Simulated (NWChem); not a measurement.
1-butanol (C₄H₁₀O); SMILES C(C)CCO

```xyz
15

C      0.3373    -2.5111     0.0000
C     -0.5080    -1.2329    -0.0016
C      0.3407     0.0444     0.0003
C     -0.4956     1.3176    -0.0006
O      0.3932     2.4296     0.0008
H      0.9856    -2.5576    -0.8835
H     -0.2934    -3.4075    -0.0010
H      0.9825    -2.5575     0.8858
H     -1.1708    -1.2334     0.8757
H     -1.1671    -1.2332    -0.8816
H      0.9959     0.0604     0.8815
H      0.9988     0.0610    -0.8788
H     -1.1521     1.3327     0.8863
H     -1.1498     1.3330    -0.8892
H     -0.1398     3.2388     0.0025
```
Atoms are numbered in this order, from 1.

Results from NWChem. Pople sets run with spherical d functions. Geometry: optimised at B3LYP/6-31G* (spherical d). Level: PBE0/6-31+G*; rows give the wavelength of the field.

For field 589 nm:

```
Property                          Result
--------------------------------  ------
isotropic polarisability (bohr³)    53.5
```

Q: How do the values read with field 400 nm instead?

A: The isotropic polarisability (bohr³) comes out as 55.0.
